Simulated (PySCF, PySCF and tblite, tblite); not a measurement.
# C7H15O−: conformers and averaged spectra, part 3 of 4

PySCF and tblite. Atoms count from 0.

## 7. Shieldings, conformer 3: CAM-B3LYP/6-31G*

What the job is given:

```
{"job": {"xc": "CAM-B3LYP", "basis": "6-31G*", "kind": "nmr", "pop": false}, "charge": -1, "multiplicity": 1}
C     -1.555603     0.894449    -1.325358
C     -1.268613     0.407440     0.092196
C     -1.827640    -1.003132     0.251190
C      0.250302     0.446270     0.335713
C      0.551574     0.395876     1.831993
C      1.040065    -0.702379    -0.463890
C      2.516494    -0.178301    -0.621748
O      0.511807    -1.085326    -1.598937
H     -2.611643     0.787963    -1.579146
H     -0.941442     0.266824    -1.976420
H     -1.270719     1.940073    -1.447207
H     -1.762286     1.077319     0.822221
H     -2.901652    -1.020679     0.055603
H     -1.653270    -1.391781     1.253365
H     -1.311761    -1.627198    -0.475883
H      0.608532     1.411755    -0.046728
H      0.021169     1.190152     2.366841
H      0.245888    -0.560801     2.253104
H      1.617228     0.517048     2.020432
H      1.126859    -1.557652     0.298998
H      2.965268     0.116974     0.328664
H      2.524332     0.672432    -1.302264
H      3.120359    -0.970343    -1.062659
```

The log of the run:

```text
coarse grid: 17992 points
cycle   1  E = -350.5933107783  dE =  9.573e-01  |g| = 1.022e+00  |ddm| = 4.025e+00
cycle   2  E = -350.2505206273  dE =  3.428e-01  |g| = 1.654e+00  |ddm| = 5.784e+00
cycle   3  E = -350.8250422634  dE = -5.745e-01  |g| = 1.883e-01  |ddm| = 4.581e+00
cycle   4  E = -350.8321409677  dE = -7.099e-03  |g| = 7.373e-02  |ddm| = 2.836e-01
cycle   5  E = -350.8335622179  dE = -1.421e-03  |g| = 9.315e-03  |ddm| = 9.705e-02
cycle   6  E = -350.8335859807  dE = -2.376e-05  |g| = 3.836e-03  |ddm| = 2.418e-02
cycle   7  E = -350.8335907045  dE = -4.724e-06  |g| = 6.828e-04  |ddm| = 8.924e-03
final grid: 170248 points
cycle   8  E = -350.7728716057  dE = -3.613e-05  |g| = 5.098e-03  |ddm| = 2.371e-02
cycle   9  E = -350.7728738659  dE = -2.260e-06  |g| = 4.485e-03  |ddm| = 1.194e-02
cycle  10  E = -350.7728789748  dE = -5.109e-06  |g| = 2.499e-04  |ddm| = 4.485e-03
cycle  11  E = -350.7728789895  dE = -1.470e-08  |g| = 1.993e-04  |ddm| = 7.176e-04
cycle  12  E = -350.7728789985  dE = -8.995e-09  |g| = 5.723e-05  |ddm| = 3.593e-04
cycle  13  E = -350.7728789992  dE = -7.250e-10  |g| = 1.718e-05  |ddm| = 1.048e-04
converged SCF energy = -350.7728789992

GIAO shielding tensors (ppm)
atom      isotropic    diamagn.    paramagn.     s11        s22        s33       span
  0 C      168.912     249.953     -81.041    146.180    174.131    186.425     40.245
  1 C      155.953     236.315     -80.361    137.542    162.714    167.603     30.061
  2 C      178.458     249.431     -70.973    165.792    177.125    192.456     26.664
  3 C      147.943     240.725     -92.782    129.885    154.432    159.511     29.625
  4 C      172.412     248.938     -76.527    152.683    174.204    190.349     37.666
  5 C      112.130     231.217    -119.087     81.605     96.345    158.440     76.835
  6 C      161.020     251.566     -90.546    142.057    151.910    189.092     47.035
  7 O      253.661     395.889    -142.227    141.929    293.162    325.893    183.964
  8 H       32.409      31.810       0.599     27.924     30.838     38.465     10.540
  9 H       27.050      29.384      -2.334     19.479     28.214     33.458     13.979
 10 H       32.219      32.236      -0.017     28.272     30.673     37.713      9.441
 11 H       30.964      31.335      -0.371     27.868     29.534     35.490      7.623
 12 H       32.414      31.668       0.746     28.230     30.594     38.418     10.188
 13 H       31.517      32.289      -0.772     26.242     31.725     36.585     10.343
 14 H       28.253      29.687      -1.434     21.974     29.447     33.339     11.365
 15 H       31.573      33.093      -1.520     28.420     31.931     34.367      5.948
 16 H       32.182      31.861       0.320     28.676     29.971     37.899      9.223
 17 H       31.436      32.421      -0.985     27.888     30.894     35.525      7.637
 18 H       31.755      32.144      -0.389     26.664     31.567     37.034     10.369
 19 H       26.651      29.442      -2.791     24.715     25.680     29.558      4.843
 20 H       31.335      32.751      -1.416     26.690     31.585     35.731      9.041
 21 H       32.148      32.277      -0.129     29.529     31.938     34.977      5.448
 22 H       31.754      31.416       0.337     28.775     29.683     36.804      8.029
```

It took 2.2 min on 1 thread of Intel Xeon at 2.50GHz, shared host; peak memory 0.74 GiB.

This run: HOMO -0.69 eV, LUMO 7.74 eV.

## 8. Shieldings, conformer 4: CAM-B3LYP/6-31G*

What the job is given:

```
{"job": {"xc": "CAM-B3LYP", "basis": "6-31G*", "kind": "nmr", "pop": false}, "charge": -1, "multiplicity": 1}
C     -2.374301    -0.438018    -0.097970
C     -1.130047     0.458935    -0.027135
C     -1.268871     1.431495     1.140477
C      0.199448    -0.305386     0.102645
C      0.255040    -1.493639    -0.855767
C      1.421992     0.703531    -0.130331
C      2.757726    -0.133031    -0.112360
O      1.471860     1.718740     0.696315
H     -3.271981     0.178284    -0.025733
H     -2.383117    -1.145109     0.731474
H     -2.427256    -0.995273    -1.031921
H     -1.082274     1.043164    -0.955344
H     -1.503590     0.893658     2.059533
H     -2.050306     2.170646     0.956935
H     -0.285306     1.913694     1.241219
H      0.282918    -0.676762     1.131592
H      0.200248    -1.146760    -1.888126
H      1.181023    -2.049007    -0.730914
H     -0.566159    -2.190849    -0.681136
H      1.298543     1.021516    -1.231306
H      3.578501     0.578351    -0.038124
H      2.903457    -0.734934    -1.010896
H      2.787701    -0.776259     0.766950
```

The log of the run:

```text
coarse grid: 17992 points
cycle   1  E = -350.5912497567  dE =  9.518e-01  |g| = 1.019e+00  |ddm| = 4.026e+00
cycle   2  E = -350.2328474183  dE =  3.584e-01  |g| = 1.668e+00  |ddm| = 6.097e+00
cycle   3  E = -350.8199470287  dE = -5.871e-01  |g| = 1.972e-01  |ddm| = 4.906e+00
cycle   4  E = -350.8278243660  dE = -7.877e-03  |g| = 7.532e-02  |ddm| = 3.015e-01
cycle   5  E = -350.8293356642  dE = -1.511e-03  |g| = 8.715e-03  |ddm| = 1.018e-01
cycle   6  E = -350.8293585176  dE = -2.285e-05  |g| = 3.771e-03  |ddm| = 2.589e-02
cycle   7  E = -350.8293631280  dE = -4.610e-06  |g| = 8.299e-04  |ddm| = 9.322e-03
final grid: 170248 points
cycle   8  E = -350.7682596330  dE = -3.591e-05  |g| = 4.958e-03  |ddm| = 2.367e-02
cycle   9  E = -350.7682614813  dE = -1.848e-06  |g| = 4.525e-03  |ddm| = 1.093e-02
cycle  10  E = -350.7682665231  dE = -5.042e-06  |g| = 5.959e-04  |ddm| = 4.539e-03
cycle  11  E = -350.7682665801  dE = -5.706e-08  |g| = 2.860e-04  |ddm| = 1.027e-03
cycle  12  E = -350.7682665987  dE = -1.856e-08  |g| = 4.015e-05  |ddm| = 6.389e-04
cycle  13  E = -350.7682665992  dE = -5.142e-10  |g| = 1.419e-05  |ddm| = 1.175e-04
converged SCF energy = -350.7682665992

GIAO shielding tensors (ppm)
atom      isotropic    diamagn.    paramagn.     s11        s22        s33       span
  0 C      168.965     248.483     -79.518    157.514    162.426    186.954     29.439
  1 C      158.136     236.889     -78.753    145.850    158.553    170.004     24.154
  2 C      171.567     249.823     -78.256    159.655    166.565    188.481     28.825
  3 C      142.843     239.831     -96.988    115.763    154.329    158.438     42.675
  4 C      177.243     249.249     -72.006    166.538    178.316    186.875     20.337
  5 C      107.431     230.792    -123.361     82.209     94.758    145.325     63.116
  6 C      159.999     251.525     -91.526    136.571    157.243    186.183     49.612
  7 O      224.740     395.346    -170.605    109.571    272.917    291.732    182.161
  8 H       32.013      31.279       0.735     28.428     30.214     37.398      8.969
  9 H       31.972      31.917       0.055     28.963     30.650     36.303      7.340
 10 H       31.313      31.885      -0.572     26.427     30.918     36.593     10.166
 11 H       30.699      31.154      -0.455     28.592     29.655     33.851      5.259
 12 H       32.781      32.527       0.255     29.969     30.782     37.593      7.624
 13 H       32.372      31.818       0.554     28.733     29.851     38.533      9.800
 14 H       24.855      28.097      -3.242     14.111     25.064     35.390     21.279
 15 H       32.053      32.434      -0.381     28.679     33.037     34.441      5.762
 16 H       32.005      32.224      -0.220     29.039     30.080     36.895      7.856
 17 H       31.691      32.549      -0.858     26.603     31.867     36.604     10.001
 18 H       31.741      32.753      -1.012     26.428     32.512     36.283      9.855
 19 H       26.668      28.735      -2.067     24.899     25.211     29.894      4.996
 20 H       31.927      31.402       0.525     29.548     29.911     36.323      6.775
 21 H       31.209      32.499      -1.290     26.422     31.606     35.598      9.176
 22 H       31.855      32.385      -0.531     28.894     31.924     34.746      5.852
```

Wall time 2.1 min (1 thread of Intel Xeon at 2.50GHz, shared host); peak memory 0.74 GiB.

In short: HOMO -0.55 eV, LUMO 7.69 eV.

## 9. Shieldings, conformer 5: CAM-B3LYP/6-31G*

What the job is given:

```
{"job": {"xc": "CAM-B3LYP", "basis": "6-31G*", "kind": "nmr", "pop": false}, "charge": -1, "multiplicity": 1}
C     -2.142732     1.059042     0.331746
C     -1.202172    -0.141733     0.167497
C     -1.635413    -0.976146    -1.033405
C      0.275137     0.247978     0.008880
C      0.679109     1.312104     1.028939
C      1.236460    -1.039063     0.145986
C      2.596389    -0.639865    -0.543195
O      0.770083    -2.176058    -0.298803
H     -3.179984     0.720765     0.307309
H     -1.999371     1.767793    -0.484201
H     -1.982360     1.579402     1.274233
H     -1.281808    -0.771611     1.061266
H     -2.629588    -1.401364    -0.886751
H     -0.883092    -1.769804    -1.116026
H     -1.641729    -0.371748    -1.941036
H      0.410239     0.658992    -1.000070
H      0.401093     0.993066     2.033451
H      1.756136     1.468673     1.016330
H      0.203401     2.274183     0.825877
H      1.476692    -1.068121     1.269667
H      2.432420    -0.537925    -1.615261
H      3.309574    -1.447678    -0.385310
H      3.026764     0.286104    -0.157045
```

The log of the run:

```text
coarse grid: 17992 points
cycle   1  E = -350.5917551687  dE =  9.469e-01  |g| = 1.019e+00  |ddm| = 4.025e+00
cycle   2  E = -350.2305982347  dE =  3.612e-01  |g| = 1.670e+00  |ddm| = 6.064e+00
cycle   3  E = -350.8206640688  dE = -5.901e-01  |g| = 1.975e-01  |ddm| = 4.886e+00
cycle   4  E = -350.8286066731  dE = -7.943e-03  |g| = 7.587e-02  |ddm| = 3.117e-01
cycle   5  E = -350.8301434429  dE = -1.537e-03  |g| = 8.695e-03  |ddm| = 1.044e-01
cycle   6  E = -350.8301664865  dE = -2.304e-05  |g| = 3.980e-03  |ddm| = 2.637e-02
cycle   7  E = -350.8301715682  dE = -5.082e-06  |g| = 7.709e-04  |ddm| = 9.615e-03
final grid: 170248 points
cycle   8  E = -350.7694337340  dE = -3.903e-05  |g| = 4.994e-03  |ddm| = 2.570e-02
cycle   9  E = -350.7694359687  dE = -2.235e-06  |g| = 4.419e-03  |ddm| = 1.141e-02
cycle  10  E = -350.7694408956  dE = -4.927e-06  |g| = 4.363e-04  |ddm| = 4.323e-03
cycle  11  E = -350.7694409222  dE = -2.658e-08  |g| = 3.226e-04  |ddm| = 9.940e-04
cycle  12  E = -350.7694409444  dE = -2.223e-08  |g| = 4.821e-05  |ddm| = 6.179e-04
cycle  13  E = -350.7694409451  dE = -6.989e-10  |g| = 1.616e-05  |ddm| = 1.276e-04
converged SCF energy = -350.7694409451

GIAO shielding tensors (ppm)
atom      isotropic    diamagn.    paramagn.     s11        s22        s33       span
  0 C      169.433     248.547     -79.115    157.005    163.205    188.087     31.082
  1 C      160.348     236.901     -76.553    154.141    157.861    169.041     14.900
  2 C      171.616     250.007     -78.390    157.880    169.378    187.591     29.711
  3 C      144.711     240.663     -95.952    121.148    153.930    159.055     37.907
  4 C      174.481     248.985     -74.504    166.447    171.150    185.845     19.398
  5 C      109.431     230.178    -120.747     80.945     93.566    153.782     72.837
  6 C      161.762     251.695     -89.933    142.261    154.039    188.987     46.726
  7 O      245.565     395.675    -150.110    124.761    281.369    330.565    205.804
  8 H       31.947      31.294       0.653     28.262     30.023     37.557      9.294
  9 H       32.003      32.011      -0.008     29.122     30.521     36.367      7.244
 10 H       31.363      31.849      -0.487     26.434     30.982     36.673     10.239
 11 H       30.628      30.952      -0.325     27.928     29.836     34.119      6.192
 12 H       32.441      31.903       0.538     28.738     29.874     38.712      9.975
 13 H       25.628      28.792      -3.164     15.622     26.223     35.038     19.416
 14 H       32.960      32.769       0.191     29.910     31.159     37.810      7.900
 15 H       32.059      33.142      -1.083     29.409     32.094     34.673      5.263
 16 H       32.051      32.253      -0.202     28.718     30.303     37.132      8.414
 17 H       31.802      32.288      -0.487     26.577     31.860     36.968     10.391
 18 H       31.671      32.539      -0.868     27.109     31.401     36.501      9.392
 19 H       26.806      28.735      -1.929     23.528     26.466     30.424      6.895
 20 H       32.227      32.278      -0.051     29.462     32.201     35.019      5.557
 21 H       31.821      31.423       0.397     29.004     29.635     36.823      7.820
 22 H       31.230      32.731      -1.501     26.403     31.695     35.592      9.189
```

Wall time 2.2 min (1 thread of Intel Xeon at 2.50GHz, shared host); peak memory 0.79 GiB.

Key values: HOMO -0.58 eV, LUMO 7.68 eV.

## 10. Shieldings, conformer 6: CAM-B3LYP/6-31G*

What the job is given:

```
{"job": {"xc": "CAM-B3LYP", "basis": "6-31G*", "kind": "nmr", "pop": false}, "charge": -1, "multiplicity": 1}
C     -1.891031     0.689349     1.111414
C     -0.816250    -0.214528     0.493558
C     -1.508865    -1.389561    -0.195507
C      0.083193     0.568142    -0.471326
C      0.747483     1.768051     0.196725
C      1.251701    -0.251262    -1.217685
C      2.071460    -1.061346    -0.144164
O      1.985445     0.524995    -1.965660
H     -2.560222     0.111294     1.752686
H     -2.486913     1.154543     0.327073
H     -1.441404     1.475972     1.711875
H     -0.200400    -0.605627     1.312123
H     -2.147318    -1.931223     0.506431
H     -0.774098    -2.078315    -0.601455
H     -2.125673    -1.029940    -1.017802
H     -0.542788     0.946799    -1.289745
H      1.127111     1.512001     1.186416
H      1.585254     2.028565    -0.454573
H      0.082421     2.628926     0.288752
H      0.694777    -1.059937    -1.815478
H      2.499961    -0.382579     0.590270
H      2.891257    -1.560549    -0.659328
H      1.470145    -1.816785     0.365479
```

The log of the run:

```text
coarse grid: 17992 points
cycle   1  E = -350.5878038517  dE =  9.473e-01  |g| = 1.023e+00  |ddm| = 4.022e+00
cycle   2  E = -350.0523000218  dE =  5.355e-01  |g| = 1.849e+00  |ddm| = 7.453e+00
cycle   3  E = -350.8132393786  dE = -7.609e-01  |g| = 2.308e-01  |ddm| = 6.528e+00
cycle   4  E = -350.8246513010  dE = -1.141e-02  |g| = 9.511e-02  |ddm| = 4.132e-01
cycle   5  E = -350.8270577008  dE = -2.406e-03  |g| = 1.192e-02  |ddm| = 1.352e-01
cycle   6  E = -350.8271011012  dE = -4.340e-05  |g| = 5.528e-03  |ddm| = 3.654e-02
cycle   7  E = -350.8271103661  dE = -9.265e-06  |g| = 1.059e-03  |ddm| = 1.270e-02
final grid: 170248 points
cycle   8  E = -350.7663751788  dE = -3.812e-05  |g| = 5.293e-03  |ddm| = 2.445e-02
cycle   9  E = -350.7663775161  dE = -2.337e-06  |g| = 4.671e-03  |ddm| = 1.153e-02
cycle  10  E = -350.7663830263  dE = -5.510e-06  |g| = 4.001e-04  |ddm| = 4.482e-03
cycle  11  E = -350.7663830489  dE = -2.263e-08  |g| = 3.088e-04  |ddm| = 9.154e-04
cycle  12  E = -350.7663830695  dE = -2.059e-08  |g| = 5.347e-05  |ddm| = 6.087e-04
cycle  13  E = -350.7663830703  dE = -8.149e-10  |g| = 1.621e-05  |ddm| = 1.333e-04
converged SCF energy = -350.7663830703

GIAO shielding tensors (ppm)
atom      isotropic    diamagn.    paramagn.     s11        s22        s33       span
  0 C      168.288     248.215     -79.927    153.229    161.347    190.288     37.059
  1 C      160.022     238.833     -78.812    148.706    159.457    171.903     23.197
  2 C      172.395     247.766     -75.371    160.870    167.662    188.653     27.783
  3 C      140.731     238.360     -97.629    118.662    144.189    159.343     40.681
  4 C      181.608     249.838     -68.230    172.129    182.138    190.557     18.428
  5 C      117.881     231.865    -113.984     93.923     97.437    162.283     68.360
  6 C      169.733     251.419     -81.686    151.897    167.168    190.136     38.238
  7 O      261.980     393.477    -131.497    155.723    302.690    327.527    171.805
  8 H       31.850      31.354       0.496     27.920     29.796     37.834      9.914
  9 H       31.946      31.701       0.245     29.231     29.979     36.627      7.396
 10 H       31.059      31.700      -0.641     26.028     31.215     35.932      9.904
 11 H       31.068      32.150      -1.082     28.518     30.346     34.339      5.821
 12 H       32.080      31.420       0.660     28.482     29.797     37.960      9.478
 13 H       30.282      31.069      -0.787     24.413     31.127     35.307     10.895
 14 H       32.032      31.655       0.376     29.030     30.043     37.023      7.993
 15 H       31.525      32.202      -0.677     28.509     31.068     34.999      6.490
 16 H       32.726      33.112      -0.385     29.599     30.841     37.739      8.141
 17 H       28.954      30.675      -1.721     23.353     29.484     34.023     10.670
 18 H       32.567      32.412       0.155     28.449     31.134     38.119      9.670
 19 H       26.246      29.092      -2.845     22.170     26.377     30.192      8.023
 20 H       32.189      32.988      -0.799     28.312     33.221     35.034      6.722
 21 H       32.234      31.827       0.407     29.240     30.105     37.358      8.118
 22 H       31.803      32.920      -1.117     26.845     32.764     35.799      8.954
```

Wall time 2.1 min (1 thread of Intel Xeon at 2.50GHz, shared host); peak memory 0.8 GiB.

Key values: HOMO -0.37 eV, LUMO 7.41 eV.

[end of part 3 of 4]
